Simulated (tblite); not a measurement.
**C2H6BFO2 (SMILES CB(O)OCF) at GFN2-xTB**

Aim: a geometry optimisation of C2H6BFO2. 

The calculation is run with tblite 0.8.0.

31 further runs of the same task are left out: 31 set aside as unsound or not needed.

### 1 The structure to begin with

The species is C2H6BFO2 (12 atoms), meant as a singlet with charge 0. SMILES: `CB(O)OCF`. The coordinates come from a PBE0-D4/def2-TZVP relaxation. This is one conformer, not always the lowest. The run starts from this shape.

Bond lengths: C1–B2 1.565 Å, B2–O3 1.357 Å, B2–O4 1.384 Å, O4–C5 1.374 Å, C5–F6 1.374 Å, C1–H7 1.090 Å, C1–H8 1.093 Å, C1–H9 1.095 Å, O3–H10 0.962 Å, C5–H11 1.092 Å, C5–H12 1.095 Å. Some angles: C1–B2–O3 120.2°, C1–B2–O4 123.9°, O3–B2–O4 115.8°, B2–O4–C5 121.8°, O4–C5–F6 110.0°, B2–C1–H7 111.0°, B2–C1–H8 111.6°, B2–C1–H9 111.2°, B2–O3–H10 112.0°, O4–C5–H11 108.4°.

### 2 A geometry optimisation at GFN2-xTB

Contents of input.xyz:

```xyz
12
start geometry
C     -0.641900    -1.205500    -0.549600
B     -0.493800    -0.244100     0.677000
O     -1.254900    -0.428600     1.785300
O      0.401100     0.810500     0.728700
C      1.175000     1.158400    -0.352500
F      0.439000     1.912000    -1.235100
H     -1.455000    -1.914600    -0.394800
H     -0.834500    -0.652300    -1.472900
H      0.274900    -1.781400    -0.715100
H     -1.072500     0.230200     2.462400
H      2.001800     1.777700     0.000900
H      1.537600     0.282700    -0.900300
```

Contents of calc.py:

```python
import json
import numpy as np
from tblite.interface import Calculator
from tblite.interface import symbols_to_numbers
from scipy.optimize import minimize

symbols = list(map(str, np.loadtxt("input.xyz", skiprows=2, usecols=0, dtype=str, ndmin=1)))
numbers = np.array(symbols_to_numbers(symbols))
positions = np.loadtxt("input.xyz", skiprows=2, usecols=(1, 2, 3), ndmin=2) / 0.5291772

xtb = Calculator("GFN2-xTB", numbers, positions, charge=0, uhf=0)
xtb.set("verbosity", 0)
xtb.set("accuracy", 0.01)
last, frames, energies, grads = [None], [], [], []

def fun(x):
    xtb.update(x.reshape(-1, 3))
    last[0] = xtb.singlepoint(last[0])
    return float(last[0].get('energy')), last[0].get('gradient').ravel()

def show(x):
    e, g = fun(x)
    frames.append(x.reshape(-1, 3).tolist())
    energies.append(e)
    grads.append(g.reshape(-1, 3).tolist())
    print(f"{len(energies) - 1:4d} {e:16.9f} {np.abs(g).max():12.3e} {np.linalg.norm(g):12.3e}")

print("step      energy/Eh       max grad     grad norm")
show(positions.ravel())
opt = minimize(fun, positions.ravel(), jac=True, method="BFGS", callback=show, options={"gtol": 3e-05, "maxiter": 500})
print("converged:", opt.success, "-", opt.message)
fun(opt.x)
sp = last[0]
final = opt.x.reshape(-1, 3)
print("final geometry (angstrom)")
for s, p in zip(symbols, final * 0.529177210903):
    print(f"{s:<2} {p[0]:12.6f} {p[1]:12.6f} {p[2]:12.6f}")
print(f"E(total): {sp.get('energy') * 27.211386:.8f} eV")
eps = np.atleast_2d(sp.get("orbital-energies")) * 27.211386
occ = np.atleast_2d(sp.get("orbital-occupations"))
filled = occ.sum(axis=0) if eps.shape[0] == 1 else occ[0]
homo = np.nonzero(filled > 0.5)[0].max()
print("  MO   occupation   energy/eV")
for i in range(max(0, homo - 4), min(eps.shape[1], homo + 5)):
    print(f"{i + 1:4d} {filled[i]:10.4f} {eps[0, i]:12.4f}")
mu = sp.get("dipole") * 2.541746
print(f"Dipole moment: {np.linalg.norm(mu):.4f} D, components " + " ".join(f"{c:.4f}" for c in mu))
q = sp.get("charges")
print("Charges:", " ".join(f"{s}{i + 1}={c:+.4f}" for i, (s, c) in enumerate(zip(symbols, q))))
out = {k: np.asarray(sp.get(k)).tolist() for k in ("energy", "gradient", "charges", "dipole", "orbital-energies", "orbital-occupations")}
out.update(symbols=symbols, positions=(positions * 0.529177210903).tolist(), final=final.tolist(), frames=frames, step_energies=energies, grads=grads, success=bool(opt.success))
json.dump(out, open("results.json", "w"))
```

On the command line:

```sh
$ python calc.py
```

The program printed:

```text
step      energy/Eh       max grad     grad norm
   0    -21.522989556    1.467e-02    2.714e-02
   1    -21.523479584    3.647e-03    9.998e-03
   2    -21.523578239    2.392e-03    5.578e-03
   3    -21.523617334    2.508e-03    5.471e-03
   4    -21.523678925    2.026e-03    4.832e-03
   5    -21.523729991    1.590e-03    3.973e-03
   6    -21.523747587    1.430e-03    3.481e-03
   7    -21.523773542    1.510e-03    3.246e-03
   8    -21.523794631    1.536e-03    3.315e-03
   9    -21.523809727    1.462e-03    2.886e-03
  10    -21.523822089    1.198e-03    2.346e-03
  11    -21.523831390    1.225e-03    2.288e-03
  12    -21.523841394    1.183e-03    2.531e-03
  13    -21.523852844    1.071e-03    2.744e-03
  14    -21.523866268    1.175e-03    2.829e-03
  15    -21.523880945    1.002e-03    2.856e-03
  16    -21.523895789    1.119e-03    2.834e-03
  17    -21.523909317    9.768e-04    2.698e-03
  18    -21.523921303    9.507e-04    2.500e-03
  19    -21.523932002    7.695e-04    2.349e-03
  20    -21.523941459    8.361e-04    2.285e-03
  21    -21.523950386    1.150e-03    2.312e-03
  22    -21.523960239    1.346e-03    2.473e-03
  23    -21.523972434    1.340e-03    2.733e-03
  24    -21.523986680    1.088e-03    2.825e-03
  25    -21.524000257    1.057e-03    2.531e-03
  26    -21.524010608    7.105e-04    2.140e-03
[... 64 lines of this table left out ...]
  91    -21.524231578    5.011e-05    1.444e-04
  92    -21.524231630    6.942e-05    1.855e-04
  93    -21.524231723    1.148e-04    2.440e-04
  94    -21.524231890    1.660e-04    3.182e-04
  95    -21.524232183    2.236e-04    4.059e-04
  96    -21.524232657    2.781e-04    4.896e-04
  97    -21.524233214    2.781e-04    4.919e-04
  98    -21.524233495    1.883e-04    3.593e-04
  99    -21.524233712    6.905e-05    1.774e-04
 100    -21.524233762    5.485e-05    1.469e-04
 101    -21.524233802    5.131e-05    1.238e-04
 102    -21.524233833    4.573e-05    8.652e-05
 103    -21.524233849    2.009e-05    4.307e-05
converged: True - Optimization terminated successfully.
final geometry (angstrom)
C     -0.702250    -1.189896    -0.577392
B     -0.497489    -0.243892     0.681446
O     -1.218089    -0.433058     1.795570
O      0.421759     0.795390     0.728147
C      1.215485     1.157836    -0.321745
F      0.468133     1.656293    -1.361115
H     -1.488937    -1.915246    -0.399987
H     -0.965182    -0.615391    -1.462443
H      0.209081    -1.736571    -0.813205
H     -1.034890     0.186143     2.503826
H      1.881880     1.969282    -0.000153
H      1.787299     0.314111    -0.738950
E(total): -585.70423563 eV
  MO   occupation   energy/eV
  14     2.0000     -12.8309
  15     2.0000     -12.6279
  16     2.0000     -12.4781
  17     2.0000     -12.3725
  18     2.0000     -11.5489
  19     0.0000      -4.5766
  20     0.0000       1.6303
  21     0.0000       2.0213
  22     0.0000       2.6846
Dipole moment: 2.2320 D, components 1.7981 -0.1557 1.3131
Charges: C1=-0.2047 B2=+0.4436 O3=-0.4438 O4=-0.3600 C5=+0.2454 F6=-0.2536 H7=+0.0506 H8=+0.0579 H9=+0.0433 H10=+0.3134 H11=+0.0629 H12=+0.0451
```

It took 3.3 s on 1 thread of Intel Xeon at 2.50GHz (Skylake/Cascade Lake), shared host; peak memory 0.081 GiB.

Steps, from the record of the run:

| step | energy from the first frame kept (eV) | largest force (eV/Å) |
| --- | --- | --- |
| 0 | 0.0000 | 0.8549 |
| 5 | -0.0201 | 0.1132 |
| 10 | -0.0227 | 0.0639 |
| 15 | -0.0243 | 0.0658 |
| 20 | -0.0259 | 0.0601 |
| 25 | -0.0275 | 0.0767 |
| 30 | -0.0285 | 0.0403 |
| 35 | -0.0290 | 0.0413 |
| 40 | -0.0304 | 0.0546 |
| 45 | -0.0318 | 0.0424 |
| 50 | -0.0327 | 0.0442 |
| 55 | -0.0335 | 0.0409 |
| 60 | -0.0337 | 0.0072 |
| 65 | -0.0337 | 0.0076 |
| 70 | -0.0337 | 0.0066 |
| 75 | -0.0338 | 0.0049 |
| 80 | -0.0338 | 0.0045 |
| 85 | -0.0338 | 0.0054 |
| 90 | -0.0338 | 0.0040 |
| 95 | -0.0338 | 0.0136 |
| 100 | -0.0339 | 0.0039 |
| 103 | -0.0339 | 0.0012 |

After the run. Bond lengths: C1–B2 1.588 Å, B2–O3 1.340 Å, B2–O4 1.388 Å, O4–C5 1.365 Å, C5–F6 1.374 Å, C1–H7 1.085 Å, C1–H8 1.087 Å, C1–H9 1.089 Å, O3–H10 0.958 Å, C5–H11 1.098 Å, C5–H12 1.101 Å. Some angles: C1–B2–O3 120.4°, C1–B2–O4 123.9°, O3–B2–O4 115.7°, B2–O4–C5 123.9°, O4–C5–F6 111.2°, B2–C1–H7 111.2°, B2–C1–H8 111.2°, B2–C1–H9 111.3°, B2–O3–H10 114.9°, O4–C5–H11 108.9°.

### 3 Outcome

At GFN2-xTB:

| quantity | value |
| --- | --- |
| total energy at the end | -21.52423 Eh |
| dipole moment | 2.23 D |
| HOMO energy | -11.55 eV |
| LUMO energy | -4.58 eV |
| HOMO–LUMO gap | 6.97 eV |

At the final geometry: Bond lengths: C1–B2 1.588 Å, B2–O3 1.340 Å, B2–O4 1.388 Å, O4–C5 1.365 Å, C5–F6 1.374 Å, C1–H7 1.085 Å, C1–H8 1.087 Å, C1–H9 1.089 Å, O3–H10 0.958 Å, C5–H11 1.098 Å, C5–H12 1.101 Å. Some angles: C1–B2–O3 120.4°, C1–B2–O4 123.9°, O3–B2–O4 115.7°, B2–O4–C5 123.9°, O4–C5–F6 111.2°, B2–C1–H7 111.2°, B2–C1–H8 111.2°, B2–C1–H9 111.3°, B2–O3–H10 114.9°, O4–C5–H11 108.9°. The optimisation took 103 steps and changed the energy by -0.034 eV. Mulliken charges run from -0.44 on O3 to +0.44 on B2.
